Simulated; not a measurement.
# Lu2AsN (ordered alloy on rocksalt lattice): Wannier functions and tight-binding models

Aim: build maximally localised Wannier functions for Lu2AsN (ordered alloy on rocksalt lattice) from several sets of trial orbitals, and check spreads and centres, and how well the models interpolate the bands. The runs, in order: PBE, anion s p, 4×4×4; PBE, anion s p, 6×6×4; PBE, anion p, 4×4×4; PBE, metal d and anion p, 4×4×4; PBE, metal d, 4×4×4 (level, trial orbitals, Wannier mesh).

Method: plane waves, PAW.

3 further runs of the same task are left out: 3 that didn't finish. Runs told in other sessions of the task aren't counted.

## 1. The structure to begin with

It takes space group P4/mmm (No. 123, tetragonal). Conventional cell: a = 3.718 Å, b = 3.718 Å, c = 5.295 Å, α = 90.00°, β = 90.00°, γ = 90.00°. N (site symmetry 4/mmm) is surrounded by 6 Lu at 2.63 to 2.65 Å. Around Lu (site symmetry 4/mmm) lie 4 As at 2.63 Å and 2 N at 2.65 Å. As (site symmetry 4/mmm) has 6 Lu at 2.63 to 2.65 Å in its first shell of neighbours. Lu (site symmetry 4/mmm) is surrounded by 4 N at 2.63 Å and 2 As at 2.65 Å.

Coordinates:

```cif
data_structure
_symmetry_space_group_name_H-M 'P4/mmm'
_symmetry_Int_Tables_number 123
_cell_length_a 3.7182
_cell_length_b 3.7182
_cell_length_c 5.2949
_cell_angle_alpha 90.000
_cell_angle_beta 90.000
_cell_angle_gamma 90.000
_cell_volume 73.20
loop_
_atom_site_label
_atom_site_type_symbol
_atom_site_symmetry_multiplicity
_atom_site_Wyckoff_symbol
_atom_site_fract_x
_atom_site_fract_y
_atom_site_fract_z
_atom_site_occupancy
N1 N 1 a 0.00000 0.00000 0.00000 1
Lu1 Lu 1 b 0.00000 0.00000 0.50000 1
As1 As 1 d 0.50000 0.50000 0.50000 1
Lu2 Lu 1 c 0.50000 0.50000 0.00000 1
```

The cell was relaxed beforehand with r2SCAN; those runs aren't shown. No run includes spin-orbit coupling, which matters for Lu.

## 2. PBE, anion s p, 4×4×4

input.yaml

```yaml
crystal:
  lattice:
    - [3.7182125266, 0.0, 0.0]
    - [0.0, 3.7182125266, 0.0]
    - [0.0, 0.0, 5.2949465786]
  atoms:
    - { symbol: "N", position: [0.0, 0.0, 0.0] }
    - { symbol: Lu, position: [0.0, 0.0, 0.5] }
    - { symbol: As, position: [0.5, 0.5, 0.5] }
    - { symbol: Lu, position: [0.5, 0.5, 0.0] }
kpoints:
  mp_grid: { grid: [6, 6, 4] }
  band_path:
    path:
      - [[0.0, 0.0, 0.0], [-2.350484538743e-51, 0.5, 0.0], [0.5, 0.5, 0.0], [0.0, 0.0, 0.0], [0.0, 0.0, 0.5], [-2.350484538743e-51, 0.5, 0.5], [0.5, 0.5, 0.5], [0.0, 0.0, 0.5]]
      - [[-2.350484538743e-51, 0.5, 0.0], [-2.350484538743e-51, 0.5, 0.5]]
      - [[0.5, 0.5, 0.0], [0.5, 0.5, 0.5]]
    npoints: 10
hamiltonian:
  xc: pbe
scf:
  occupations: { method: fermi_dirac, width: 0.02 }
  n_extra_bands: 6
output:
  forces: false
  stress: false
  eigenvalues: true
  wannier:
    kmesh: [4, 4, 4]
    projections:
      - { species: "N", l: s, shell: 2 }
      - { species: "N", l: p, shell: 2 }
      - { species: As, l: s, shell: 4 }
      - { species: As, l: p, shell: 4 }
    minimise: true
    write_hr: true
    conv_tol: 1.0e-08
    max_iter: 3000
```

The run is started by

```bash
dft run input.yaml --threads 4 --pin off --max-ram 3686MiB --backend cpu --events-out ev --progress --plain --runs-dir out
```

Standard output:

```text
Warning: RAYON_NUM_THREADS=4 ignored (pool sized by the plan → 4); use --threads N
Lu: projections on atomic orbitals take those of the free atom [Kr 4d10] 4f14 5s2 5p6 5d1 6s2, of charge +0.00 (hamiltonian.pseudopotentials.projection_atoms); the dataset's partial waves leave at most 5.1e-5 of an orbital's norm unspanned inside its sphere
scf.n_extra_bands = 6 over 35 filled bands (N_el = 70.0): the run solves 41 bands
Engine: dft, aarch64-unknown-linux-gnu
Pseudopotentials: kind: paw
Pseudopotential: N, paw, valence charge 5, recommended cutoff 420 eV (normal), N.paw
Pseudopotential: Lu, paw, valence charge 25, recommended cutoff 420 eV (normal), Lu.paw
Pseudopotential: As, paw, valence charge 15, recommended cutoff 420 eV (normal), As.paw
Functional definition: PBE
  parameter kappa = 0.804
  parameter beta = 0.06672455060314922
  exchange = pbe_x(kappa = kappa, mu = beta*pi^2/3)
  correlation = pbe_c(beta = beta)
Crystal: 4 atoms, lattice volume = 73.203 Å³
Basis set: ecut = 420 eV, 1449 PW (Γ)
Bands: 41, of which v1, the nominal top of the filled ones, is band 35 counted from 1 (34 counted from 0)
Symmetry: 16 space group operations
Space group: P4/mmm (ITA 123), of the structure as read, at distance tolerance 4.2e-5 Å
k-points: 30 of 144
Non-local potential: N, projectors of the file, l = 0: 2, l = 1: 2, l = 2: 1
Non-local potential: Lu, projectors of the file, l = 0: 3, l = 1: 2, l = 2: 2, l = 3: 3
Non-local potential: As, projectors of the file, l = 0: 2, l = 1: 2, l = 2: 3, l = 3: 1
PAW form: soft (Blöchl's): semilocal exchange-correlation on the pseudo side does not see the compensation charge
PAW one-centre angular grid: N, 110 points (default); XC on 64 Gauss nodes
PAW one-centre angular grid: Lu, 590 points (default); XC on 64 Gauss nodes
PAW one-centre angular grid: As, 590 points (default); XC on 64 Gauss nodes
Initial density: superposition of atomic densities (neutral atoms: chi_scale 0, normalization atom), corrected by the library's trained network
Initial wavefunctions: pseudopotential atomic-orbital guess
Functional: x = pbe(κ = 0.804, μ = 0.2195149727645171), c = pbe(β = 0.06672455060314922)
SCF iter   1: F=—  HF=-34709.459345 eV  |F-HF|=—  |Δ(HF+E_count)|=         —  Δρ=2.52e-3  dr2=3.47e-3  ethr=1.77e-3  ⟨swp⟩=6.0  Hψ=5161  notcnv=0
preconditioner: auto → Resta (q_TF=auto, 2.708 Å⁻¹)  ε∞=5.4  [insulator: Δε(μ)=0.174 eV  Ē_g=16.757 eV  σ=0.020 eV  W_gap=0.77  n_scr=28 (ndim 8)  ℏωp=35.3 eV  f_vac=0.000  D(μ)=0.55/eV (n_scr^D=0)  ε∞_Penn≈5.4]
SCF iter   2: F=—  HF=-34709.453241 eV  |F-HF|=—  |Δ(HF+E_count)|=   6.10e-3  Δρ=1.19e-3  dr2=7.82e-4  ethr=4.95e-6  ⟨swp⟩=3.0  Hψ=3747  notcnv=0  defer=36
SCF iter   3: F=—  HF=-34709.453203 eV  |F-HF|=—  |Δ(HF+E_count)|=   3.79e-5  Δρ=5.76e-4  dr2=2.02e-4  ethr=1.12e-6  ⟨swp⟩=2.0  Hψ=1885  notcnv=0  defer=36
SCF iter   4: F=—  HF=-34709.453204 eV  |F-HF|=—  |Δ(HF+E_count)|=   7.71e-7  Δρ=2.03e-4  dr2=2.07e-5  ethr=2.89e-7  ⟨swp⟩=2.5  Hψ=2397  notcnv=0  defer=36
SCF iter   5: F=—  HF=-34709.453185 eV  |F-HF|=—  |Δ(HF+E_count)|=   1.90e-5  Δρ=9.18e-5  dr2=3.82e-6  ethr=2.95e-8  ⟨swp⟩=3.0  Hψ=2846  notcnv=0  defer=36
SCF iter   6: F=—  HF=-34709.453186 eV  |F-HF|=—  |Δ(HF+E_count)|=   1.04e-6  Δρ=5.09e-5  dr2=7.84e-7  ethr=5.46e-9  ⟨swp⟩=2.2  Hψ=2250  notcnv=0  defer=36
SCF iter   7: F=—  HF=-34709.453186 eV  |F-HF|=—  |Δ(HF+E_count)|=   3.05e-7  Δρ=2.16e-5  dr2=1.70e-7  ethr=1.12e-9  ⟨swp⟩=3.0  Hψ=2370  notcnv=0  defer=37
SCF iter   8: F=-34709.453186 eV  HF=-34709.453186 eV  |F-HF|=1.78e-8  |Δ(HF+E_count)|=   1.58e-7  Δρ=7.51e-6  dr2=2.09e-8  ethr=1.43e-10  ⟨swp⟩=9.2  Hψ=5547  notcnv=0
SCF 1 converged in 8 iterations: F = -34709.453186 eV  dr2 = 2.09e-8
NSCF: frozen V_eff on 93 k-points
NSCF: frozen V_eff on 22 k-points
the Wannier pass solved 22 of the 64 points of its mesh, and has the states at the others by symmetry: states obtained by the crystal's operations at points that were solved too leave a residual of 7.04e-13 eV (read by the count's bands and the next), within 6.67e-6 eV
NSCF: frozen V_eff on 22 k-points
the Wannier pass solved 22 of the 64 points of its mesh, and has the states at the others by symmetry: states obtained by the crystal's operations at points that were solved too leave a residual of 6.00e-13 eV (read by the count's bands and the next), within 6.67e-6 eV
SCF converged after 8 iterations
Free energy (F): -34709.453186 eV
Harris-Foulkes:  -34709.453186 eV  (|F-HF|=1.78e-8)
Internal energy: -34709.452471 eV  (E = F + TS)
E sigma→0 (E₀):  -34709.452829 eV
Entropy (-TS):   -0.000715 eV (-0.179 meV/atom)
Fermi energy:    14.557225 eV
--- Per-component energies (eV) ---
  E_band       = -59.137630
  E_kinetic    = 1073.411375
  E_local      = -14690.286817  (includes V_loc(G=0)·N_el)
  E_nonlocal   = 523.787462
  E_hartree    = 6394.718312
  E_xc         = -579.917128
  E_vxc        = -677.851408  (∫ρ·V_xc dr)
  E_paw        = -16707.944031  (= ΣΔE_a)
  E_vpaw       = 922.373823  (= ΣTr[D̂ρ^β])
  E_aug_tail   = 0.000169  (compensation charges beyond the density's cutoff)
  E_ewald      = -10723.221813
  E_smearing   = -0.000715  (= −TS)
  E_closure    = -0.000000  (closes the sum)
  Σ components = -34709.453186   (vs F -34709.453186, Δ=0.00e0)
--- Band table (eV; the first three rows and the last of 30) ---
  k-point 0: bands = ["-41.0713", "-40.8783", "-20.0750", "-20.0707", "-20.0473", "-20.0429", "-20.0429", "-11.9765", "-11.6944", "-11.6944", "-11.5943", "-11.5943", "-11.4960", "1.7901", "3.0197", "10.0834", "10.1175", "10.1175", "10.1631", "10.1772", "10.1772", "10.1966", "10.2331", "10.2331", "10.2995", "10.3119", "10.3279", "10.3482", "10.3482", "11.6578", "13.8498", "13.8498", "13.9796", "14.8281", "15.1261", "15.1261", "16.6666", "16.6666", "16.8758", "16.9196", "17.7011"]
  k-point 1: bands = ["-41.0711", "-40.8784", "-20.0750", "-20.0736", "-20.0473", "-20.0429", "-20.0429", "-11.9607", "-11.6804", "-11.6804", "-11.6080", "-11.6080", "-11.5174", "1.9851", "3.0670", "10.0785", "10.1334", "10.1334", "10.1638", "10.1795", "10.1795", "10.1985", "10.2195", "10.2195", "10.2643", "10.3074", "10.3252", "10.3479", "10.3479", "11.1742", "13.1500", "13.8266", "13.8266", "14.1670", "14.5815", "14.5815", "16.4747", "17.6163", "17.7055", "17.7055", "17.8035"]
  k-point 2: bands = ["-41.0709", "-40.8785", "-20.0764", "-20.0750", "-20.0473", "-20.0430", "-20.0430", "-11.9433", "-11.6550", "-11.6550", "-11.6332", "-11.6332", "-11.5404", "2.2110", "3.0963", "10.0758", "10.1171", "10.1577", "10.1577", "10.1646", "10.1891", "10.1891", "10.1903", "10.1903", "10.2005", "10.3029", "10.3225", "10.3476", "10.3476", "10.9019", "12.1491", "13.8271", "13.8271", "14.2217", "14.2217", "14.4273", "15.9917", "17.8846", "17.9070", "18.9483", "18.9483"]
  k-point 29: bands = ["-41.0641", "-40.8701", "-20.0755", "-20.0730", "-20.0440", "-20.0440", "-20.0409", "-11.9163", "-11.8020", "-11.8020", "-11.7451", "-11.7451", "-11.5091", "2.5531", "4.0959", "10.1427", "10.1457", "10.1457", "10.1565", "10.1940", "10.1967", "10.2266", "10.2266", "10.2831", "10.2831", "10.2923", "10.2923", "10.3384", "10.3672", "11.6360", "11.7419", "11.7419", "12.3845", "12.3845", "12.4785", "17.2176", "17.2176", "18.6890", "18.6890", "18.9373", "20.1840"]
Wannier search: line search 1 of at most 3000: gauge-dependent spread (as the search counts it) 3.9739097 Å², largest recent change 3.3e-1 Å² and fall left 1.7e-3 Å² against conv_tol 1.0e-8 Å², 0 stops escaped
WARN: <dir> 32 periodic images of 32 elements of H(R) lie 4.88e-4 to 1.95e-3 Å beyond their element's nearest image, near the 9.77e-4 Å window within which an element is shared among its images; whether they share it moves the interpolated H(k) by 1.0e-2 eV (Frobenius norm, root mean square over the Brillouin zone); at the model's own mesh points H(k) does not change
```

Wall time 6.7 s (4 threads of Arm Neoverse V2, shared host); peak memory 0.43 GiB.

wannier.win names the bands that the functions span: 14-15, combinations of 16-36 (counted from 1; 35 are filled by count, though the bands overlap). Combinations are drawn from entangled bands, so such a model needn't follow any one band.

The head of wannier.spreads.toml:

```toml
omega_i_ang2 = 18.075474716083278
omega_d_ang2 = 0.0017517068014227357
omega_od_ang2 = 2.4069360981438717
omega_total_ang2 = 20.484162521028573
least_projectability = 0.7137354173189674
b_vectors_match_mmn = true
n_iter = 57
converged = true
rejected_fitted_steps = 0
```

The functions (centres in Å, on-site energies from the highest level of the last filled band):

| n | x | y | z | spread (Å²) | on-site (eV) | nearest atoms | distance (Å) |
| --- | --- | --- | --- | --- | --- | --- | --- |
| 1 | 0.241 | 0.257 | -0.245 | 1.885 | -5.233 | N1 | 0.43 |
| 2 | 0.074 | 0.075 | 0.409 | 1.984 | -5.049 | N1 | 0.42 |
| 3 | -0.410 | 0.065 | -0.076 | 1.904 | -4.936 | N1 | 0.42 |
| 4 | 0.086 | -0.406 | -0.081 | 1.901 | -4.954 | N1 | 0.42 |
| 5 | 1.508 | 2.212 | 3.007 | 3.096 | -5.589 | As3 | 0.61 |
| 6 | 1.752 | 1.965 | 2.076 | 3.314 | -5.303 | As3 | 0.59 |
| 7 | 2.440 | 1.957 | 2.744 | 3.201 | -5.093 | As3 | 0.60 |
| 8 | 1.760 | 1.279 | 2.744 | 3.200 | -5.094 | As3 | 0.60 |

The largest hoppings ⟨m, 0|H|n, R⟩, one of each Hermitian pair (signs follow the phases of the functions):

| m | n | R | distance (Å) | t (eV) |
| --- | --- | --- | --- | --- |
| 1 | 2 | 0 0 0 | 0.70 | -2.627 |
| 1 | 4 | 0 0 0 | 0.70 | 2.571 |
| 1 | 3 | 0 0 0 | 0.70 | 2.561 |
| 2 | 4 | 0 0 0 | 0.69 | 2.486 |
| 2 | 3 | 0 0 0 | 0.69 | 2.477 |
| 3 | 4 | 0 0 0 | 0.69 | -2.426 |
| 5 | 6 | 0 0 0 | 0.99 | 2.116 |
| 5 | 8 | 0 0 0 | 1.00 | 2.065 |
| 5 | 7 | 0 0 0 | 1.00 | -2.064 |
| 6 | 8 | 0 0 0 | 0.96 | -1.902 |
| 6 | 7 | 0 0 0 | 0.96 | 1.901 |
| 7 | 8 | 0 0 0 | 0.96 | 1.835 |
| 5 | 8 | 0 1 0 | 2.81 | 0.430 |
| 7 | 5 | 1 0 0 | 2.81 | -0.429 |

Interpolated bands at the corners of the path, eV from the highest level of the last filled band:

| point | e1 | e2 | e3 | e4 | e5 | e6 | e7 | e8 |
| --- | --- | --- | --- | --- | --- | --- | --- | --- |
| Γ | -13.34 | -12.11 | -3.47 | -1.28 | -1.28 | -0.30 | 0.00 | 0.00 |
| X | -12.56 | -11.06 | -5.58 | -3.70 | -2.90 | -2.86 | -2.39 | -2.29 |
| M | -12.74 | -11.47 | -3.46 | -3.46 | -1.38 | -1.28 | -1.28 | -1.12 |
| Γ | -13.34 | -12.11 | -3.47 | -1.28 | -1.28 | -0.30 | 0.00 | 0.00 |
| Z | -12.92 | -12.03 | -4.34 | -2.98 | -1.30 | -1.30 | -0.90 | -0.90 |
| R | -12.38 | -10.55 | -6.03 | -5.46 | -3.13 | -2.78 | -2.60 | -2.46 |
| A | -12.57 | -11.03 | -3.50 | -3.38 | -3.38 | -2.74 | -2.74 | -2.65 |
| Z | -12.92 | -12.03 | -4.34 | -2.98 | -1.30 | -1.30 | -0.90 | -0.90 |
| X | -12.56 | -11.06 | -5.58 | -3.70 | -2.90 | -2.86 | -2.39 | -2.29 |
| R | -12.38 | -10.55 | -6.03 | -5.46 | -3.13 | -2.78 | -2.60 | -2.46 |
| M | -12.74 | -11.47 | -3.46 | -3.46 | -1.38 | -1.28 | -1.28 | -1.12 |
| A | -12.57 | -11.03 | -3.50 | -3.38 | -3.38 | -2.74 | -2.74 | -2.65 |

Along the path each interpolated band stays within 0.02, 0.05, 0.23, 0.37, 0.21, 0.31, 0.10, 0.25 eV of the nearest computed level, from the lowest band up.

## 3. PBE, anion s p, 6×6×4

input.yaml: that of step 2 with these lines changed.

```diff
@@ -28,3 +28,3 @@
   wannier:
-    kmesh: [4, 4, 4]
+    kmesh: [6, 6, 4]
     projections:
```

The run is started by

```bash
dft run input.yaml --threads 4 --pin off --max-ram 3686MiB --backend cpu --events-out ev --progress --plain --runs-dir out
```

Standard output, cut to the lines that bear on the results:

```text
Warning: RAYON_NUM_THREADS=4 ignored (pool sized by the plan → 4); use --threads N
Lu: projections on atomic orbitals take those of the free atom [Kr 4d10] 4f14 5s2 5p6 5d1 6s2, of charge +0.00 (hamiltonian.pseudopotentials.projection_atoms); the dataset's partial waves leave at most 5.1e-5 of an orbital's norm unspanned inside its sphere
scf.n_extra_bands = 6 over 35 filled bands (N_el = 70.0): the run solves 41 bands
[...]
[... 1 set-up line as earlier in the session ...]
[...]
SCF converged after 8 iterations
Free energy (F): -34709.453186 eV
[...]
E sigma→0 (E₀):  -34709.452829 eV
Entropy (-TS):   -0.000715 eV (-0.179 meV/atom)
Fermi energy:    14.557225 eV
[...]
--- Band table (eV; the first three rows and the last of 30) ---
[...]
Wannier search: line search 1 of at most 3000: gauge-dependent spread (as the search counts it) 4.2455092 Å², largest recent change 3.9e-1 Å² and fall left 1.3e-3 Å² against conv_tol 1.0e-8 Å², 0 stops escaped
```

It took 9.1 s on 4 threads of Arm Neoverse V2, shared host; peak memory 0.49 GiB.

wannier.win names the bands that the functions span: 14-15, combinations of 16-36 (counted from 1; 35 are filled by count, though the bands overlap). Combinations are drawn from entangled bands, so such a model needn't follow any one band.

The head of wannier.spreads.toml:

```toml
omega_i_ang2 = 21.479837050278604
omega_d_ang2 = 0.0018209837455264867
omega_od_ang2 = 2.6178860221691727
omega_total_ang2 = 24.099544056193302
least_projectability = 0.7071710609146936
b_vectors_match_mmn = true
n_iter = 97
converged = true
rejected_fitted_steps = 1
```

The functions (centres in Å, on-site energies from the highest level of the last filled band):

| n | x | y | z | spread (Å²) | on-site (eV) | nearest atoms | distance (Å) |
| --- | --- | --- | --- | --- | --- | --- | --- |
| 1 | 0.256 | -0.264 | -0.214 | 2.141 | -5.197 | N1 | 0.42 |
| 2 | 0.055 | -0.052 | 0.410 | 2.245 | -4.930 | N1 | 0.42 |
| 3 | -0.400 | -0.079 | -0.092 | 2.165 | -5.022 | N1 | 0.42 |
| 4 | 0.087 | 0.398 | -0.097 | 2.163 | -5.030 | N1 | 0.42 |
| 5 | 1.460 | 1.449 | 2.419 | 3.634 | -5.626 | As3 | 0.62 |
| 6 | 1.827 | 1.830 | 3.184 | 4.310 | -4.798 | As3 | 0.54 |
| 7 | 2.434 | 1.735 | 2.512 | 3.723 | -5.364 | As3 | 0.60 |
| 8 | 1.724 | 2.431 | 2.507 | 3.718 | -5.378 | As3 | 0.60 |

Along the path each interpolated band stays within 0.00, 0.02, 0.18, 0.23, 0.07, 0.23, 0.10, 0.16 eV of the nearest computed level, from the lowest band up.

[end of part 1 of 3]
